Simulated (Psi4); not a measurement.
# CCSD/def2-TZVPP (core potential) run of CsCl (SMILES [Cl][Cs])

What is the vertical singlet–triplet gap of CsCl at CCSD/def2-TZVPP (core potential)? 

The results are computed with Psi4 1.11.

**1. Starting point**

The species is CsCl (2 atoms), meant as a singlet with charge 0. As SMILES, `[Cl][Cs]`. Geometry: the measured bond length.

Bond lengths: Cl1–Cs2 2.906 Å.

**2. A single-point energy at CCSD/def2-TZVPP (core potential)**

The input, clcs.xyz:

```xyz
2
ClCs
Cl     0.000000     0.000000     0.000000
Cs     0.000000     0.000000     2.906272
```

The input, run.py:

```python
import numpy as np
from ase.calculators.psi4 import Psi4
from ase.io import read

mol = read('clcs.xyz')
calc = Psi4(atoms=mol, method='ccsd', basis='def2-TZVPP', memory='1600MB', num_threads=1, charge=0, multiplicity=1, label='calc', reference='rhf')
calc.psi4.set_options({'puream': True, 'e_convergence': 1e-09, 'd_convergence': 1e-08, 'scf_type': 'pk', 'num_frozen_docc': 5})
mol.calc = calc

print(f'energy: {mol.get_potential_energy():.6f} eV')
```

Command:

```
$ python run.py
```

calc.dat:

```text
=> Loading Basis Set <=

    Name: DEF2-TZVPP
    Role: ORBITAL
    Keyword: BASIS

    !!!  WARNING: ECP capability is in beta. Please check occupations closely.  !!!

         ---------------------------------------------------------
                                   SCF
                              RHF Reference
                        1 Threads,   1525 MiB Core
         ---------------------------------------------------------

  ==> Geometry <==

    Molecular point group: c1
    Full point group: C_inf_v

    Geometry (in Angstrom), charge = 0, multiplicity = 1:

       Center              X                  Y                   Z               Mass
    ------------   -----------------  -----------------  -----------------  -----------------
         CL           0.000000000000     0.000000000000    -2.300884548728    34.968852682000
         CS           0.000000000000     0.000000000000     0.605387451272   132.905451961000

  Running in c1 symmetry.

  Rotational constants: A = ************  B =      0.07209  C =      0.07209 [cm^-1]
  Rotational constants: A = ************  B =   2161.24863  C =   2161.24863 [MHz]
  Nuclear repulsion =   27.858408721726665

  Charge       = 0
  Multiplicity = 1
  Electrons    = 26
  Nalpha       = 13
  Nbeta        = 13

  ==> Algorithm <==

  SCF Algorithm Type is PK.
  DIIS enabled.
  MOM disabled.
  Fractional occupation disabled.
  Guess Type is SAD.
  Energy threshold   = 1.00e-09
  Density threshold  = 1.00e-08
  Integral threshold = 1.00e-12

  ==> Primary Basis <==

  Basis Set: DEF2-TZVPP
    Blend: DEF2-TZVPP
    Number of shells: 26
    Number of basis functions: 78
    Number of Cartesian functions: 90
    Spherical Harmonics?: true
    Max angular momentum: 3

  Core potential: DEF2-TZVPP
    Number of shells: 4
    Number of ECP primitives: 10
    Number of ECP core electrons: 46
    Max angular momentum: 3

  ==> Integral Setup <==

  Using in-core PK algorithm.
   Calculation information:
      Number of atoms:                   2
      Number of AO shells:              26
      Number of primitives:             44
      Number of atomic orbitals:        90
      Number of basis functions:        78

      Integral cutoff                 1.00e-12
      Number of threads:                 1

  Performing in-core PK
  Using 9495642 doubles for integral storage.
  We computed 59664 shell quartets total.
  Whereas there are 61776 unique shell quartets.

  ==> DiskJK: Disk-Based J/K Matrices <==

    J tasked:                  Yes
    K tasked:                  Yes
    wK tasked:                  No
    Memory [MiB]:             1144
    Schwarz Cutoff:          1E-12

  Minimum eigenvalue in the overlap matrix is 2.7967877616E-02.
  Reciprocal condition number of the overlap matrix is 8.4290823059E-03.
    Using symmetric orthogonalization.

  ==> Pre-Iterations <==

  SCF Guess: Superposition of Atomic Densities via on-the-fly atomic UHF (no occupation information).

   -------------------------
    Irrep   Nso     Nmo
   -------------------------
     A         78      78
   -------------------------
    Total      78      78
   -------------------------

  ==> Iterations <==

                        Total Energy        Delta E     RMS |[F,P]|

   @RHF iter SAD:  -478.62310637301402   -4.78623e+02   0.00000e+00
   @RHF iter   1:  -479.39688588073386   -7.73780e-01   4.03527e-03 ADIIS/DIIS
   @RHF iter   2:  -479.44545252897535   -4.85666e-02   1.85362e-03 ADIIS/DIIS
   @RHF iter   3:  -479.45252157383334   -7.06904e-03   1.12814e-04 ADIIS/DIIS
   @RHF iter   4:  -479.45262237578254   -1.00802e-04   2.66947e-05 DIIS
   @RHF iter   5:  -479.45263217867426   -9.80289e-06   7.31675e-06 DIIS
   @RHF iter   6:  -479.45263304821987   -8.69546e-07   1.83953e-06 DIIS
   @RHF iter   7:  -479.45263309829090   -5.00710e-08   5.66146e-07 DIIS
   @RHF iter   8:  -479.45263310022250   -1.93160e-09   9.01651e-08 DIIS
   @RHF iter   9:  -479.45263310028804   -6.55405e-11   2.22761e-08 DIIS
   @RHF iter  10:  -479.45263310029230   -4.26326e-12   4.08970e-09 DIIS
  Energy and wave function converged.

  ==> Post-Iterations <==

    Orbital Energies [Eh]
    ---------------------

    Doubly Occupied:

       1A   -104.675880     2A    -10.404388     3A     -7.870801
       4A     -7.870637     5A     -7.870637     6A     -1.304204
       7A     -0.923735     8A     -0.671406     9A     -0.671406
      10A     -0.664328    11A     -0.332682    12A     -0.331584
      13A     -0.331584

    Virtual:

      14A     -0.006107    15A      0.021439    16A      0.021439
      17A      0.031709    18A      0.043305    19A      0.043305
      20A      0.066443    21A      0.066443    22A      0.071763
      23A      0.094889    24A      0.134081    25A      0.134081
      26A      0.150970    27A      0.150970    28A      0.170011
      29A      0.382438    30A      0.382438    31A      0.464370
      32A      0.485490    33A      0.489122    34A      0.489122
      35A      0.498998    36A      0.498998    37A      0.641101
      38A      0.645699    39A      0.645699    40A      0.647984
      41A      0.758700    42A      0.758700    43A      0.779162
      44A      0.779162    45A      0.871434    46A      1.102153
      47A      1.280111    48A      1.280111    49A      1.284356
      50A      1.284356    51A      1.297453    52A      1.297453
      53A      1.411512    54A      2.203540    55A      2.203540
      56A      2.229492    57A      2.229492    58A      2.312119
      59A      2.539446    60A      2.539446    61A      2.540099
      62A      2.540099    63A      2.544787    64A      2.544787
      65A      2.569152    66A      2.703055    67A      2.703055
      68A      2.733489    69A      8.789035    70A      8.789035
      71A      8.804492    72A      8.804492    73A      8.846686
      74A     11.629616    75A     11.629616    76A     11.650979
      77A     20.075152    78A     25.190253

    Final Occupation by Irrep:
              A
    DOCC [    13 ]
    NA   [    13 ]
    NB   [    13 ]

  @RHF Final Energy:  -479.45263310029230

   => Energetics <=

    Nuclear Repulsion Energy =             27.8584087217266649
    One-Electron Energy =                -726.7755399744899023
    Two-Electron Energy =                 219.4644981524710374
    Total Energy =                       -479.4526331002922461

Computation Completed

Properties will be evaluated at   0.000000,   0.000000,   0.000000 [a0]

Properties computed using the SCF density matrix

 Multipole Moments:

 ------------------------------------------------------------------------------------
     Multipole            Electronic (a.u.)      Nuclear  (a.u.)        Total (a.u.)
 ------------------------------------------------------------------------------------

 L = 1.  Multiply by 2.5417464519 to convert [e a0] to [Debye]
 Dipole X            :         -0.0000000            0.0000000           -0.0000000
 Dipole Y            :          0.0000000            0.0000000            0.0000000
 Dipole Z            :         67.8778695          -63.6205596            4.2573099
 Magnitude           :                                                    4.2573099

 ------------------------------------------------------------------------------------

	total time  =          3 seconds =       0.05 minutes
 MINTS: Wrapper to libmints.

   Calculation information:
      Number of threads:                 1
      Number of atoms:                   2
      Number of AO shells:              26
      Number of SO shells:              26
      Number of primitives:             44
      Number of atomic orbitals:        90
      Number of basis functions:        78

      Number of irreps:                  1
      Integral cutoff                 1.00e-12
      Number of functions per irrep: [  78 ]

 OEINTS: Overlap, kinetic, potential, dipole, and quadrupole integrals
         stored in file 35.

      Computing two-electron integrals...done
      Computed 942821 non-zero two-electron integrals.
        Stored in file 33.

	Wfn Parameters:
	--------------------
	Wavefunction         = CCSD
	Number of irreps     = 1
	Number of MOs        = 78
	Number of active MOs = 73
	AO-Basis             = NONE
	Semicanonical        = false
	Reference            = RHF
	Print Level          = 1

	IRREP	# MOs	# FZDC	# DOCC	# SOCC	# VIRT	# FZVR
	-----	-----	------	------	------	------	------
	 A	   78	    5	    8	    0	    65	    0
	Transforming integrals...
	IWL integrals will be deleted.
	(OO|OO)...
	Presorting SO-basis two-electron integrals.
	Sorting File: SO Ints (nn|nn) nbuckets = 1
	Constructing frozen core operators
	Starting first half-transformation.
	Sorting half-transformed integrals.
	First half integral transformation complete.
	Starting second half-transformation.
	Two-electron integral transformation complete.
	(OO|OV)...
	Starting second half-transformation.
	Two-electron integral transformation complete.
	(OO|VV)...
	Starting second half-transformation.
	Two-electron integral transformation complete.
	(OV|OO)...
	Starting first half-transformation.
	Sorting half-transformed integrals.
	First half integral transformation complete.
	Starting second half-transformation.
	Two-electron integral transformation complete.
	(OV|OV)...
	Starting second half-transformation.
	Two-electron integral transformation complete.
	(OV|VV)...
	Starting second half-transformation.
	Two-electron integral transformation complete.
	(VV|OO)...
	Starting first half-transformation.
	Sorting half-transformed integrals.
	First half integral transformation complete.
	Starting second half-transformation.
	Two-electron integral transformation complete.
	(VV|OV)...
	Starting second half-transformation.
	Two-electron integral transformation complete.
	(VV|VV)...
	Starting second half-transformation.
	Two-electron integral transformation complete.
	Frozen core energy     =   -461.12439944824212

	Size of irrep 0 of <ab|cd> integrals:     17.851 (MW) /    142.805 (MB)
	Total:                                    17.851 (MW) /    142.805 (MB)

	Size of irrep 0 of <ia|bc> integrals:      2.197 (MW) /     17.576 (MB)
	Total:                                     2.197 (MW) /     17.576 (MB)

	Size of irrep 0 of tijab amplitudes:       0.270 (MW) /      2.163 (MB)
	Total:                                     0.270 (MW) /      2.163 (MB)

	Nuclear Rep. energy          =     27.85840872172666
	SCF energy                   =   -479.45263310029230
	One-electron energy          =    -81.91142728436741
	Two-electron energy          =     35.72478491059090
	Reference energy             =   -479.45263310029196

	total time  =          8 seconds =       0.13 minutes
            **************************
            *                        *
            *        CCENERGY        *
            *                        *
            **************************

    Nuclear Rep. energy (wfn)     =   27.858408721726665
    SCF energy          (wfn)     = -479.452633100292303
    Reference energy    (file100) = -479.452633100291962

    Input parameters:
    -----------------
    Wave function   =     CCSD
    Reference wfn   =     RHF
    Brueckner       =     No
    Memory (Mbytes) =     1600.0
    Maxiter         =     50
    R_Convergence   =     1.0e-07
    E_Convergence   =     1.0e-09
    Restart         =     Yes
    DIIS            =     Yes
    AO Basis        =     NONE
    ABCD            =     NEW
    Cache Level     =     2
    Cache Type      =     LOW
    Print Level     =     1
    Num. of threads =     1
    # Amps to Print =     10
    Print MP2 Amps? =     No
    Analyze T2 Amps =     No
    Print Pair Ener =     No
    Local CC        =     No
    SCS-MP2         =     False
    SCSN-MP2        =     False
    SCS-CCSD        =     False

MP2 correlation energy -0.3371433724532099
                Solving CC Amplitude Equations
                ------------------------------
  Iter             Energy              RMS        T1Diag      D1Diag    New D1Diag    D2Diag
  ----     ---------------------    ---------   ----------  ----------  ----------   --------
     0        -0.337143372453210    0.000e+00    0.000000    0.000000    0.000000    0.127616
     1        -0.358060122567418    4.404e-02    0.004331    0.010597    0.010597    0.136339
     2        -0.364516687081144    1.204e-02    0.004605    0.010823    0.010823    0.140667
     3        -0.365150820023464    5.069e-03    0.005252    0.013160    0.013160    0.141230
     4        -0.365102006933203    1.399e-03    0.005513    0.014060    0.014060    0.141448
     5        -0.365087124234398    7.514e-04    0.005646    0.014629    0.014629    0.141512
     6        -0.365091269618148    3.161e-04    0.005721    0.014965    0.014965    0.141520
     7        -0.365091352200153    1.157e-04    0.005744    0.015083    0.015083    0.141511
     8        -0.365090832738368    4.663e-05    0.005747    0.015112    0.015112    0.141507
     9        -0.365091500028034    1.676e-05    0.005747    0.015122    0.015122    0.141507
    10        -0.365091294304795    6.894e-06    0.005747    0.015125    0.015125    0.141508
    11        -0.365091122168690    2.194e-06    0.005747    0.015124    0.015124    0.141508
    12        -0.365091071367153    5.801e-07    0.005747    0.015125    0.015125    0.141508
    13        -0.365091053452148    2.280e-07    0.005747    0.015125    0.015125    0.141508
    14        -0.365091051025565    7.791e-08    0.005747    0.015125    0.015125    0.141508
    15        -0.365091051861018    3.283e-08    0.005747    0.015125    0.015125    0.141508
    16        -0.365091052330008    1.279e-08    0.005747    0.015125    0.015125    0.141508

    Iterations converged.

    Largest TIA Amplitudes:
              5   8         0.0092410642
              5   0         0.0087260362
              6  12        -0.0060661440
              7  13         0.0060661440
              5  14         0.0054136928
              4  18         0.0050348083
              2  15        -0.0048752337
              3  16        -0.0048752337
              6   6        -0.0045448907
              7   7        -0.0045448907

    Largest TIjAb Amplitudes:
      6   6  27  27        -0.0392159975
      6   6  28  28        -0.0392159975
      7   7  27  27        -0.0392159975
      7   7  28  28        -0.0392159975
      6   6  29  29        -0.0358835798
      7   7  30  30        -0.0358835798
      5   5  29  29        -0.0341868979
      5   5  30  30        -0.0341868979
      5   5  26  26        -0.0339701059
      6   6  24  24        -0.0329673083

    SCF energy       (wfn)                    = -479.452633100292303
    Reference energy (file100)                = -479.452633100291962

    Opposite-spin MP2 correlation energy      =   -0.250602346540084
    Same-spin MP2 correlation energy          =   -0.086541025913126
    Singles MP2 correlation energy            =   -0.000000000000000
    MP2 correlation energy                    =   -0.337143372453210
      * MP2 total energy                      = -479.789776472745189

    Opposite-spin CCSD correlation energy     =   -0.282237199912867
    Same-spin CCSD correlation energy         =   -0.082853852417142
    Singles CCSD correlation energy           =    0.000000000000000
    CCSD correlation energy                   =   -0.365091052330008
      * CCSD total energy                     = -479.817724152621963
```

The script printed:

```text
energy: -13056.505313 eV
```

Run time: 35 s. Hardware: 1 thread of AMD EPYC 7R43 (Zen 3), shared host; peak memory 0.5 GiB.

(Continued in part 2 of 2.)
